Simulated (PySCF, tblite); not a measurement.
# CHBeCl: diradical character

Wanted: diradical character for CHBeCl (`[BeH][C]Cl`).

Programs: tblite 0.8.0 and PySCF 2.14.0, with routines of our own; each step states its level. All values are computed. Atoms count from 0.

## 1. The starting structure

4 atoms, charge 0, high-spin multiplicity 3; geometry from: distance geometry.

## 2. Optimising the geometry with GFN2-xTB, multiplicity 3

The job: settings as JSON, then the geometry in Å.

```
{"job": {"kind": "relax", "method": "GFN2-xTB"}, "charge": 0, "multiplicity": 3}
C      0.688800     0.716800    -0.216800
Cl     2.057500    -0.380400    -0.568500
Be    -0.909900    -0.260700    -0.475800
H     -1.836500    -0.075700     0.389400
```

Started as:

```bash
OMP_NUM_THREADS=1 python exch_run.py task.json out
```

This one command runs all jobs of the session in turn.

The program printed:

```text
step      E/eV     max force
  0    -209.49316    2.547
  1    -209.68642    2.188
  2    -209.99025    2.796
  3    -210.12052    0.907
  4    -210.16445    0.794
  5    -210.27739    1.311
  6    -210.42073    1.357
  7    -210.53592    0.639
  8    -210.54783    0.382
  9    -210.55343    0.229
 10    -210.55548    0.205
 11    -210.56779    0.564
 12    -210.57697    0.697
 13    -210.59235    0.648
 14    -210.60463    0.433
 15    -210.61224    0.293
 16    -210.61564    0.315
 17    -210.62388    0.270
 18    -210.62912    0.196
 19    -210.63091    0.065
 20    -210.63130    0.025
 21    -210.63132    0.013
```

Along the way:

| step | energy from step 0 (eV) | largest force (eV/Å) |
| --- | --- | --- |
| 0 | 0.0000 | 2.5469 |
| 1 | -0.1933 | 2.1879 |
| 2 | -0.4971 | 2.7961 |
| 3 | -0.6274 | 0.9074 |
| 4 | -0.6713 | 0.7944 |
| 5 | -0.7842 | 1.3107 |
| 6 | -0.9276 | 1.3567 |
| 7 | -1.0428 | 0.6393 |
| 8 | -1.0547 | 0.3818 |
| 9 | -1.0603 | 0.2289 |
| 10 | -1.0623 | 0.2055 |
| 11 | -1.0746 | 0.5641 |
| 12 | -1.0838 | 0.6969 |
| 13 | -1.0992 | 0.6481 |
| 14 | -1.1115 | 0.4333 |
| 15 | -1.1191 | 0.2930 |
| 16 | -1.1225 | 0.3151 |
| 17 | -1.1307 | 0.2705 |
| 18 | -1.1360 | 0.1956 |
| 19 | -1.1378 | 0.0650 |
| 20 | -1.1381 | 0.0246 |
| 21 | -1.1382 | 0.0131 |

Close pairs (by a distance rule), those that changed most:

```csv
bond,before (Å),after (Å),change (Å)
C0–Be2,1.892,1.614,-0.278
C0–Cl1,1.789,1.635,-0.154
Be2–H3,1.281,1.274,-0.007
```

The next job starts from the end point, and lists it.

## 3. Optimising the geometry at PBE0-D3(BJ)/def2-SVP, multiplicity 3

The job: settings as JSON, then the geometry in Å.

```
{"job": {"kind": "geom", "xc": "PBE0", "basis": "def2-SVP", "d3": "d3bj", "grid": 1, "mult": 3}, "charge": 0, "multiplicity": 3}
C      0.708384    -0.001175    -0.367925
Cl     2.313965    -0.000897    -0.677020
Be    -0.875003     0.000889    -0.054337
H     -2.126979     0.010729     0.181874
```

The program printed:

```text
step   0  E = -513.11574481  max force = 0.023290
step   1  E = -513.11682971  max force = 0.001395
step   2  E = -513.11683683  max force = 0.000194
optimisation converged
```

Wall time 4.3 s (1 thread of Arm Neoverse N1, shared host); peak memory 0.23 GiB.

Relaxation path:

```
step  energy from step 0 (eV)  largest force component (eV/Å)
   0                   0.0000                          1.1976
   1                  -0.0295                          0.0717
   2                  -0.0297                          0.0100
```

Close pairs (by a distance rule), those that changed most:

```
  bond  before (Å)  after (Å)  change (Å)
Be2–H3       1.274      1.332      +0.058
C0–Be2       1.614      1.606      -0.008
C0–Cl1       1.635      1.636      +0.001
```

The next job starts from the end point, and lists it.

```csv
at the end point,value
point group (found at 0.08 Å tolerance),C∞v
dipole moment (D),n/a
⟨S²⟩,2.009
```

## 4. Optimising the geometry at PBE0-D3(BJ)/def2-SVP, multiplicity 1 (broken symmetry allowed)

The job: settings as JSON, then the geometry in Å.

```
{"job": {"kind": "geom", "xc": "PBE0", "basis": "def2-SVP", "d3": "d3bj", "grid": 1, "mult": 1, "from_first": true, "bs": true}, "charge": 0, "multiplicity": 1}
C      0.718171    -0.000410    -0.370129
Cl     2.324610    -0.001978    -0.677751
Be    -0.857356     0.002792    -0.060461
H     -2.165058     0.009142     0.190934
```

The program printed:

```text
step   0  E = -513.10371705  max force = 0.004166
step   1  E = -513.10374342  max force = 0.001029
step   2  E = -513.10374525  max force = 0.000091
optimisation converged
```

It took 4.1 s on 1 thread of Arm Neoverse N1, shared host; peak memory 0.24 GiB.

Relaxation path:

```
step  energy from step 0 (eV)  largest force component (eV/Å)
   0                   0.0000                          0.2142
   1                  -0.0007                          0.0529
   2                  -0.0008                          0.0047
```

Close pairs (by a distance rule), those that changed most:

```csv
bond,before (Å),after (Å),change (Å)
C0–Cl1,1.636,1.629,-0.007
C0–Be2,1.606,1.604,-0.002
Be2–H3,1.332,1.333,+0.001
```


```csv
at the end point,value
point group (found at 0.08 Å tolerance),C∞v
dipole moment (D),n/a
⟨S²⟩,1.003
```

## 5. Diradical character: CASSCF and SC-NEVPT2/def2-TZVP (2,2), geometry of multiplicity 3

The job: settings as JSON, then the geometry in Å.

```
{"job": {"kind": "cas", "basis": "def2-TZVP", "active": "magnetic"}, "charge": 0, "high_spin_multiplicity": 3}
C      0.718171    -0.000410    -0.370129
Cl     2.324610    -0.001978    -0.677751
Be    -0.857356     0.002792    -0.060461
H     -2.165058     0.009142     0.190934
```

With the program's defaults for keys left out, this is: CASSCF and SC-NEVPT2/def2-TZVP spin states, gas phase.

The program printed:

```text
start orbitals: natural orbitals of the high-spin HF determinant (converged)
active space: 2 electrons in 2 orbitals, 13 closed; orbitals optimised for multiplicities 3 1
macro   0  E = -512.4989278593  dE =  0.000e+00  |g| = 7.838e-02
macro   1  E = -512.4999735578  dE = -1.046e-03  |g| = 2.871e-02
macro   2  E = -512.5001822960  dE = -2.087e-04  |g| = 1.444e-02
macro   3  E = -512.5002090544  dE = -2.676e-05  |g| = 5.806e-03
macro   4  E = -512.5002121355  dE = -3.081e-06  |g| = 1.047e-03
macro   5  E = -512.5002122432  dE = -1.076e-07  |g| = 3.788e-04
macro   6  E = -512.5002122684  dE = -2.524e-08  |g| = 1.272e-04
CASSCF converged, mean energy = -512.5002122684
2S+1 = 3  root 0  E(CAS) = -512.52007506  E(NEVPT2) = -512.89184852  occupations 1.000 1.000
2S+1 = 1  root 0  E(CAS) = -512.48034947  E(NEVPT2) = -512.85692531  occupations 1.000 1.000
2S+1 = 1  root 1  E(CAS) = -512.47784354  E(NEVPT2) = -512.85644034  occupations 1.000 1.000
2S+1 = 1  root 2  E(CAS) = -512.43811795  E(NEVPT2) = -512.82174428  occupations 1.000 1.000
D(spin-spin) = 0.5431 cm-1, E/D = 0.000
D(spin-orbit) = 0.3996 cm-1, D(total) = 0.9427 cm-1, E/D = 0.000
```

Run time: 2.7 s. Hardware: 1 thread of Arm Neoverse N1, shared host; peak memory 0.27 GiB.

Key values:

| quantity | value |
| --- | --- |
| J (CASSCF) | 4359 cm⁻¹ |
| J (NEVPT2) | 3832 cm⁻¹ |
| low less high spin (NEVPT2) | 21.9 kcal/mol |
| diradical index y0 | 1.00 |
| zero-field D | 0.943 cm⁻¹ |

Mulliken spin populations of the high-spin state:

```
atom  value (e)
  C0       1.60
 Cl1       0.16
 Be2       0.23
  H3       0.00
```

## 6. Diradical character: CASSCF and SC-NEVPT2/def2-TZVP (4,4), geometry of multiplicity 3

The job: settings as JSON, then the geometry in Å.

```
{"job": {"kind": "cas", "basis": "def2-TZVP", "active": "natural", "max": 6, "thr": 0.006, "orbitals": "low"}, "charge": 0, "high_spin_multiplicity": 3}
C      0.718171    -0.000410    -0.370129
Cl     2.324610    -0.001978    -0.677751
Be    -0.857356     0.002792    -0.060461
H     -2.165058     0.009142     0.190934
```

Level: CASSCF and SC-NEVPT2/def2-TZVP spin states, gas phase.

The program printed:

```text
start orbitals: natural orbitals of the high-spin HF determinant (converged)
active space: 4 electrons in 4 orbitals, 12 closed; orbitals optimised for multiplicities 1
macro   0  E = -512.4799494897  dE =  0.000e+00  |g| = 1.458e-01
macro   1  E = -512.4834138103  dE = -3.464e-03  |g| = 3.955e-02
macro   2  E = -512.4841293525  dE = -7.155e-04  |g| = 2.483e-02
macro   3  E = -512.4844405059  dE = -3.112e-04  |g| = 1.741e-02
macro   4  E = -512.4847371713  dE = -2.967e-04  |g| = 1.575e-02
macro   5  E = -512.4851351550  dE = -3.980e-04  |g| = 2.799e-02
macro   6  E = -512.4855915330  dE = -4.564e-04  |g| = 4.009e-02
macro   7  E = -512.4863668127  dE = -7.753e-04  |g| = 3.745e-02
macro   8  E = -512.4876984589  dE = -1.332e-03  |g| = 6.420e-02
macro   9  E = -512.4911710094  dE = -3.473e-03  |g| = 3.149e-02
macro  10  E = -512.4901272315  step rejected
macro  11  E = -512.4934533276  dE = -2.282e-03  |g| = 2.308e-02
macro  12  E = -512.4943098191  dE = -8.565e-04  |g| = 3.029e-02
macro  13  E = -512.4946742129  dE = -3.644e-04  |g| = 1.220e-02
macro  14  E = -512.4947372651  dE = -6.305e-05  |g| = 4.891e-03
macro  15  E = -512.4947493452  dE = -1.208e-05  |g| = 2.581e-03
macro  16  E = -512.4947528003  dE = -3.455e-06  |g| = 1.237e-03
macro  17  E = -512.4947535833  dE = -7.830e-07  |g| = 5.688e-04
macro  18  E = -512.4947539861  dE = -4.029e-07  |g| = 5.954e-04
macro  19  E = -512.4947542460  dE = -2.599e-07  |g| = 5.213e-04
macro  20  E = -512.4947544896  dE = -2.436e-07  |g| = 5.202e-04
macro  21  E = -512.4947545377  dE = -4.806e-08  |g| = 3.277e-04
macro  22  E = -512.4947545594  dE = -2.174e-08  |g| = 1.285e-04
CASSCF converged, mean energy = -512.4947545594
2S+1 = 3  root 0  E(CAS) = -512.53312759  E(NEVPT2) = -512.88645535  occupations 1.981 1.000 1.000 0.019
2S+1 = 3  root 1  E(CAS) = -512.07973541  E(NEVPT2) = -512.56903503  occupations 1.600 1.199 1.000 0.201
2S+1 = 1  root 0  E(CAS) = -512.49475456  E(NEVPT2) = -512.85384155  occupations 1.984 1.000 1.000 0.016
2S+1 = 1  root 1  E(CAS) = -512.49020423  E(NEVPT2) = -512.85287636  occupations 1.984 1.000 1.000 0.016
2S+1 = 1  root 2  E(CAS) = -512.45426811  E(NEVPT2) = -512.81941405  occupations 1.983 1.000 1.000 0.017
D(spin-spin) = 0.5066 cm-1, E/D = 0.000
D(spin-orbit) = 0.5437 cm-1, D(total) = 1.0503 cm-1, E/D = 0.078
```

Run time: 2.4 s. Hardware: 1 thread of Arm Neoverse N1, shared host; peak memory 0.27 GiB.

J and the spin gap of this run are not to be taken as properties: the orbitals were optimised for multiplicity 1 alone, so the other state lies too high.

## 7. Diradical character: HF/def2-TZVP, geometry of multiplicity 3

The job: settings as JSON, then the geometry in Å.

```
{"job": {"kind": "bs", "xc": "HF", "basis": "def2-TZVP", "rks": true, "grid": 1}, "charge": 0, "high_spin_multiplicity": 3}
C      0.718171    -0.000410    -0.370129
Cl     2.324610    -0.001978    -0.677751
Be    -0.857356     0.002792    -0.060461
H     -2.165058     0.009142     0.190934
```

With the program's defaults for keys left out, this is: HF/def2-TZVP high-spin, broken-symmetry and restricted single points, gas phase.

The program printed:

```text
high-spin state, multiplicity 3
final grid: 39360 points
cycle   1  E = -512.4583373349  dE =  2.837e-01  |g| = 2.574e-01  |ddm| = 1.268e+00
cycle   2  E = -512.5124786758  dE = -5.414e-02  |g| = 1.437e-01  |ddm| = 3.174e-01
cycle   3  E = -512.5253027677  dE = -1.282e-02  |g| = 4.776e-02  |ddm| = 1.083e-01
cycle   4  E = -512.5291256027  dE = -3.823e-03  |g| = 1.862e-02  |ddm| = 8.458e-02
cycle   5  E = -512.5297319285  dE = -6.063e-04  |g| = 9.310e-03  |ddm| = 2.888e-02
cycle   6  E = -512.5299247175  dE = -1.928e-04  |g| = 2.784e-03  |ddm| = 2.226e-02
cycle   7  E = -512.5299406183  dE = -1.590e-05  |g| = 9.251e-04  |ddm| = 7.027e-03
cycle   8  E = -512.5299422447  dE = -1.626e-06  |g| = 3.269e-04  |ddm| = 2.184e-03
cycle   9  E = -512.5299424736  dE = -2.289e-07  |g| = 1.122e-04  |ddm| = 8.642e-04
cycle  10  E = -512.5299425001  dE = -2.647e-08  |g| = 4.390e-05  |ddm| = 2.720e-04
cycle  11  E = -512.5299425044  dE = -4.297e-09  |g| = 1.184e-05  |ddm| = 1.206e-04
converged SCF energy = -512.5299425044

broken-symmetry state, M_S = 0, start: spins of the second site flipped
final grid: 19056 points
cycle   1  E = -512.5081289707  dE = -9.201e-03  |g| = 3.546e-02  |ddm| = 7.149e-02
cycle   2  E = -512.5091261674  dE = -9.972e-04  |g| = 1.281e-02  |ddm| = 2.487e-02
cycle   3  E = -512.5093044937  dE = -1.783e-04  |g| = 4.026e-03  |ddm| = 1.389e-02
cycle   4  E = -512.5093196980  dE = -1.520e-05  |g| = 1.934e-03  |ddm| = 3.291e-03
cycle   5  E = -512.5093261172  dE = -6.419e-06  |g| = 5.342e-04  |ddm| = 2.824e-03
cycle   6  E = -512.5093266986  dE = -5.813e-07  |g| = 2.022e-04  |ddm| = 8.265e-04
cycle   7  E = -512.5093267894  dE = -9.085e-08  |g| = 4.855e-05  |ddm| = 4.163e-04
cycle   8  E = -512.5093267950  dE = -5.623e-09  |g| = 1.239e-05  |ddm| = 1.104e-04
converged SCF energy = -512.5093267950

<S^2> high spin = 2.0290, broken symmetry = 1.0180
E(HS) - E(BS) = -4524.63 cm-1
J_noodleman = 4524.63 cm-1
J_unprojected = 2262.31 cm-1
J_yamaguchi = 4475.43 cm-1

restricted closed-shell singlet
final grid: 19056 points
cycle   1  E = -512.4620288743  dE = -6.355e-03  |g| = 3.711e-02  |ddm| = 1.293e-01
cycle   2  E = -512.4630374060  dE = -1.009e-03  |g| = 1.679e-02  |ddm| = 4.971e-02
cycle   3  E = -512.4632981799  dE = -2.608e-04  |g| = 8.776e-03  |ddm| = 2.762e-02
cycle   4  E = -512.4633590174  dE = -6.084e-05  |g| = 2.123e-03  |ddm| = 1.495e-02
cycle   5  E = -512.4633625912  dE = -3.574e-06  |g| = 7.084e-04  |ddm| = 3.582e-03
cycle   6  E = -512.4633629871  dE = -3.959e-07  |g| = 2.615e-04  |ddm| = 1.034e-03
cycle   7  E = -512.4633630562  dE = -6.905e-08  |g| = 5.910e-05  |ddm| = 5.248e-04
cycle   8  E = -512.4633630597  dE = -3.503e-09  |g| = 1.159e-05  |ddm| = 1.289e-04
converged SCF energy = -512.4633630597
```

Wall time 1.2 s (1 thread of Arm Neoverse N1, shared host); peak memory 0.27 GiB.

In short:

```csv
quantity,value
J (Yamaguchi),4475 cm⁻¹
"low less high spin, projected",26.0 kcal/mol
closed shell less high spin (no spin gap: the broken-symmetry state lies far lower),41.8 kcal/mol
```

## 8. Diradical character: PBE/def2-TZVP, geometry of multiplicity 3

The job: settings as JSON, then the geometry in Å.

```
{"job": {"kind": "bs", "xc": "PBE", "basis": "def2-TZVP", "rks": true, "grid": 1}, "charge": 0, "high_spin_multiplicity": 3}
C      0.718171    -0.000410    -0.370129
Cl     2.324610    -0.001978    -0.677751
Be    -0.857356     0.002792    -0.060461
H     -2.165058     0.009142     0.190934
```

Level: PBE/def2-TZVP high-spin, broken-symmetry and restricted single points, gas phase.

The program printed:

```text
high-spin state, multiplicity 3
final grid: 19056 points
cycle   1  E = -513.2849869527  dE = -2.558e-02  |g| = 6.857e-02  |ddm| = 3.395e-01
cycle   2  E = -513.2759249693  dE =  9.062e-03  |g| = 1.443e-01  |ddm| = 1.590e-01
cycle   3  E = -513.2879393243  dE = -1.201e-02  |g| = 1.111e-02  |ddm| = 1.033e-01
cycle   4  E = -513.2879949666  dE = -5.564e-05  |g| = 7.157e-03  |ddm| = 1.973e-02
cycle   5  E = -513.2880312430  dE = -3.628e-05  |g| = 1.869e-03  |ddm| = 8.249e-03
cycle   6  E = -513.2880334512  dE = -2.208e-06  |g| = 4.098e-04  |ddm| = 2.170e-03
cycle   7  E = -513.2880335435  dE = -9.232e-08  |g| = 9.340e-05  |ddm| = 4.483e-04
cycle   8  E = -513.2880335481  dE = -4.617e-09  |g| = 2.170e-05  |ddm| = 9.429e-05
converged SCF energy = -513.2880335481

broken-symmetry state, M_S = 0, start: spins of the second site flipped
final grid: 19056 points
cycle   1  E = -513.2775079379  dE = -2.783e-03  |g| = 1.483e-02  |ddm| = 5.447e-02
cycle   2  E = -513.2772811126  dE =  2.268e-04  |g| = 2.561e-02  |ddm| = 3.883e-02
cycle   3  E = -513.2776800725  dE = -3.990e-04  |g| = 4.837e-03  |ddm| = 2.337e-02
cycle   4  E = -513.2776839451  dE = -3.873e-06  |g| = 4.066e-03  |ddm| = 6.414e-03
cycle   5  E = -513.2776934830  dE = -9.538e-06  |g| = 6.004e-04  |ddm| = 3.058e-03
cycle   6  E = -513.2776936933  dE = -2.103e-07  |g| = 1.249e-04  |ddm| = 4.559e-04
cycle   7  E = -513.2776937017  dE = -8.399e-09  |g| = 8.973e-06  |ddm| = 9.947e-05
converged SCF energy = -513.2776937017

<S^2> high spin = 2.0067, broken symmetry = 1.0045
E(HS) - E(BS) = -2269.33 cm-1
J_noodleman = 2269.33 cm-1
J_unprojected = 1134.67 cm-1
J_yamaguchi = 2264.43 cm-1

restricted closed-shell singlet
final grid: 19056 points
cycle   1  E = -513.2403067905  dE =  7.863e-04  |g| = 1.425e-01  |ddm| = 1.521e+00
cycle   2  E = -513.2373639110  dE =  2.943e-03  |g| = 1.662e-01  |ddm| = 1.532e+00
cycle   3  E = -513.2437253335  dE = -6.361e-03  |g| = 8.136e-02  |ddm| = 1.216e-01
cycle   4  E = -513.2433570655  dE =  3.683e-04  |g| = 8.563e-02  |ddm| = 1.528e+00
cycle   5  E = -513.2441795300  dE = -8.225e-04  |g| = 6.776e-02  |ddm| = 2.603e-02
cycle   6  E = -513.2430345237  dE =  1.145e-03  |g| = 9.477e-02  |ddm| = 1.528e+00
cycle   7  E = -513.2429996683  dE =  3.486e-05  |g| = 9.455e-02  |ddm| = 1.734e-02
cycle   8  E = -513.2429697925  dE =  2.988e-05  |g| = 9.509e-02  |ddm| = 9.848e-04
cycle   9  E = -513.2434764485  dE = -5.067e-04  |g| = 8.294e-02  |ddm| = 1.514e+00
cycle  10  E = -513.2416596586  dE =  1.817e-03  |g| = 1.144e-01  |ddm| = 1.787e-01
cycle  11  E = -513.2428758087  dE = -1.216e-03  |g| = 9.210e-02  |ddm| = 1.533e+00
cycle  12  E = -513.2430040853  dE = -1.283e-04  |g| = 9.041e-02  |ddm| = 3.903e-02
cycle  13  E = -513.2422456322  dE =  7.585e-04  |g| = 1.043e-01  |ddm| = 1.534e+00
cycle  14  E = -513.2419091003  dE =  3.365e-04  |g| = 1.105e-01  |ddm| = 1.820e-02
cycle  15  E = -513.2423780123  dE = -4.689e-04  |g| = 1.031e-01  |ddm| = 5.185e-02
cycle  16  E = -513.2417618663  dE =  6.161e-04  |g| = 1.132e-01  |ddm| = 1.527e+00
cycle  17  E = -513.2414998839  dE =  2.620e-04  |g| = 1.173e-01  |ddm| = 3.561e-03
cycle  18  E = -513.2438981890  dE = -2.398e-03  |g| = 7.747e-02  |ddm| = 1.443e+00
cycle  19  E = -513.2437802586  dE =  1.179e-04  |g| = 7.831e-02  |ddm| = 1.519e+00
cycle  20  E = -513.2431256453  dE =  6.546e-04  |g| = 9.158e-02  |ddm| = 1.480e+00
cycle  21  E = -513.2425704324  dE =  5.552e-04  |g| = 9.974e-02  |ddm| = 1.528e+00
cycle  22  E = -513.2438370437  dE = -1.267e-03  |g| = 7.538e-02  |ddm| = 1.531e+00
cycle  23  E = -513.2437824272  dE =  5.462e-05  |g| = 7.603e-02  |ddm| = 1.453e+00
cycle  24  E = -513.2437703887  dE =  1.204e-05  |g| = 7.848e-02  |ddm| = 1.436e+00
cycle  25  E = -513.2440985246  dE = -3.281e-04  |g| = 7.028e-02  |ddm| = 1.334e+00
cycle  26  E = -513.2441539339  dE = -5.541e-05  |g| = 6.878e-02  |ddm| = 1.226e+00
cycle  27  E = -513.2441154049  dE =  3.853e-05  |g| = 6.969e-02  |ddm| = 2.762e-01
cycle  28  E = -513.2428510593  dE =  1.264e-03  |g| = 9.580e-02  |ddm| = 1.527e+00
cycle  29  E = -513.2440998841  dE = -1.249e-03  |g| = 7.068e-02  |ddm| = 2.525e-01
cycle  30  E = -513.2438424871  dE =  2.574e-04  |g| = 7.601e-02  |ddm| = 1.497e+00
cycle  31  E = -513.2438113676  dE =  3.112e-05  |g| = 7.705e-02  |ddm| = 2.450e-02
cycle  32  E = -513.2436435082  dE =  1.679e-04  |g| = 8.033e-02  |ddm| = 1.453e-02
cycle  33  E = -513.2438860731  dE = -2.426e-04  |g| = 7.363e-02  |ddm| = 1.501e+00
cycle  34  E = -513.2417157230  dE =  2.170e-03  |g| = 1.137e-01  |ddm| = 2.575e-01
cycle  35  E = -513.2434530109  dE = -1.737e-03  |g| = 8.604e-02  |ddm| = 1.323e+00
SCF not converged, last energy = -513.2434530109
restart with level shift 0.3
final grid: 19056 points
cycle   1  E = -513.2446850026  dE = -3.592e-03  |g| = 2.665e-02  |ddm| = 8.839e-02
cycle   2  E = -513.2452203554  dE = -5.354e-04  |g| = 1.277e-02  |ddm| = 4.223e-02
cycle   3  E = -513.2453535063  dE = -1.332e-04  |g| = 6.511e-03  |ddm| = 1.872e-02
cycle   4  E = -513.2453869867  dE = -3.348e-05  |g| = 2.902e-03  |ddm| = 9.490e-03
cycle   5  E = -513.2453953272  dE = -8.341e-06  |g| = 1.521e-03  |ddm| = 5.137e-03
cycle   6  E = -513.2453979183  dE = -2.591e-06  |g| = 7.593e-04  |ddm| = 2.627e-03
cycle   7  E = -513.2453986786  dE = -7.603e-07  |g| = 4.320e-04  |ddm| = 1.473e-03
cycle   8  E = -513.2453988991  dE = -2.205e-07  |g| = 2.809e-04  |ddm| = 8.365e-04
cycle   9  E = -513.2453989764  dE = -7.729e-08  |g| = 1.802e-04  |ddm| = 4.682e-04
cycle  10  E = -513.2453990049  dE = -2.853e-08  |g| = 1.110e-04  |ddm| = 2.668e-04
cycle  11  E = -513.2453990149  dE = -9.919e-09  |g| = 7.286e-05  |ddm| = 1.547e-04
level shift removed, Fock matrix diagonalised once more
converged SCF energy = -513.2453990149
```

Wall time 13 s (1 thread of Arm Neoverse N1, shared host); peak memory 0.27 GiB.

Key values:

```csv
quantity,value
J (Yamaguchi),2264 cm⁻¹
"low less high spin, projected",13.0 kcal/mol
closed shell less high spin (no spin gap: the broken-symmetry state lies far lower),26.8 kcal/mol
```

[end of part 1 of 3]
